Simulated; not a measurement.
# ZrH3: what a guessed cell relaxes into

Where does this trial cell of ZrH3 go when cell and atoms are let free?

Computed with an electronic-structure code (DFT PBE, scalar-relativistic, plane waves, PAW, unless a step's input says otherwise).

**1. Starting point**

Symmetry: I4mm, No. 107, tetragonal system. Conventional cell: a = 4.169 Å, b = 4.169 Å, c = 5.384 Å, α = 90.00°, β = 90.00°, γ = 90.00°. Zr (site symmetry 4mm) is surrounded by 5 H at 1.58 to 2.22 Å. H (site symmetry 4mm) has 1 Zr at 1.58 Å as nearest neighbours. Around H (site symmetry 2mm) lie 2 Zr at 2.22 Å and 2 H at 2.24 Å.

Structure file:

```cif
data_structure
_symmetry_space_group_name_H-M 'P 1'
_symmetry_Int_Tables_number 1
_cell_length_a 3.9924
_cell_length_b 3.9924
_cell_length_c 3.9924
_cell_angle_alpha 117.047
_cell_angle_beta 117.047
_cell_angle_gamma 95.195
_cell_volume 46.80
loop_
_atom_site_label
_atom_site_type_symbol
_atom_site_fract_x
_atom_site_fract_y
_atom_site_fract_z
_atom_site_occupancy
Zr1 Zr 0.84072 0.84072 0.00000 1
H1 H 0.13405 0.13405 0.00000 1
H2 H 0.98314 0.48314 0.50000 1
H3 H 0.48314 0.98314 0.50000 1
```

Recipe of the guess: random cell by space group and Wyckoff sites (I4mm, No. 107). Its size is a rough estimate.

**2. A first look at the guess**

Input file input.yaml:

```yaml
crystal:
  lattice:
    - [-2.08459746, 2.08459746, 2.69219939]
    - [2.08459746, -2.08459746, 2.69219939]
    - [2.08459746, 2.08459746, -2.69219939]
  atoms:
    - { symbol: Zr, position: [0.84072486, 0.84072486, 0.0] }
    - { symbol: H, position: [0.13405403, 0.13405403, 0.0] }
    - { symbol: H, position: [0.98313717, 0.48313717, 0.5] }
    - { symbol: H, position: [0.48313717, 0.98313717, 0.5] }
basis:
  ecutwfc: 420
kpoints:
  mp_grid: { grid: [6, 6, 6] }
hamiltonian:
  xc: pbe
scf:
  occupations: { method: gaussian, width: 0.1 }
  lower_state_search: "off"
output:
  forces: true
  stress: true
  eigenvalues: true
```

On the command line:

```sh
dft run input.yaml --threads 1 --pin off --max-ram 2560MiB --backend cpu --events-out ev --progress --plain --runs-dir out
```

The log of the run, cut to the lines that bear on the results:

```text
Warning: RAYON_NUM_THREADS=1 ignored (pool sized by the plan → 1); use --threads N
[...]
Pseudopotentials: kind: paw
Pseudopotential: Zr, paw, valence charge 12, recommended cutoff 420 eV (normal), Zr.paw
Pseudopotential: H, paw, valence charge 1, recommended cutoff 420 eV (normal), H.paw
Functional definition: PBE
[...]
Crystal: 4 atoms, lattice volume = 46.796 Å³
Basis set: ecut = 420 eV, 917 PW (Γ), exchange–correlation on 54×54×54 points (8 copies of the dense FFT grid, shifted against one another)
Bands: 12, of which v1, the nominal top of the filled ones, is band 8 counted from 1 (7 counted from 0)
Symmetry: 8 space group operations
Space group: I4mm (ITA 107), of the structure as read, at distance tolerance 3.6e-5 Å
[...]
Free energy (F): -4230.304317 eV
[...]
E sigma→0 (E₀):  -4230.296607 eV
Entropy (-TS):   -0.015421 eV (-3.855 meV/atom)
Fermi energy:    6.879315 eV
[...]
--- Forces (eV/Å), atoms counted from 1 ---
  atom   1  Zr    -0.00000000    -0.00000000    -4.58189756
  atom   2  H     -0.00000000    -0.00000000     4.20385242
  atom   3  H      0.00000000     0.00000000     0.18899452
  atom   4  H     -0.00000000    -0.00000000     0.18899452
[...]
--- Stress (GPa, compression-positive) ---
      -19.455113       0.000000      -0.000000
        0.000000     -19.455113      -0.000000
       -0.000000       0.000000       9.965533
  P = ⅓ Tr σ = -9.6482 GPa (-96.482 kbar)
--- Band table (eV; the first three rows and the last of 30) ---
  k-point 0: bands = ["-43.1202", "-21.1333", "-21.0931", "-21.0931", "-1.0123", "4.0712", "4.5354", "6.7271", "6.7271", "7.7813", "9.4715", "11.9623"]
[...]
```

Wall time 1.3 s (1 thread of AMD EPYC 7B13 (Zen 3), shared host); peak memory 0.34 GiB.

Read-out: pressure -9.6 GPa, largest force 4.58 eV/Å, gap on this mesh none (metal). A cheap, loose relaxation comes first.

[end of part 1 of 3]
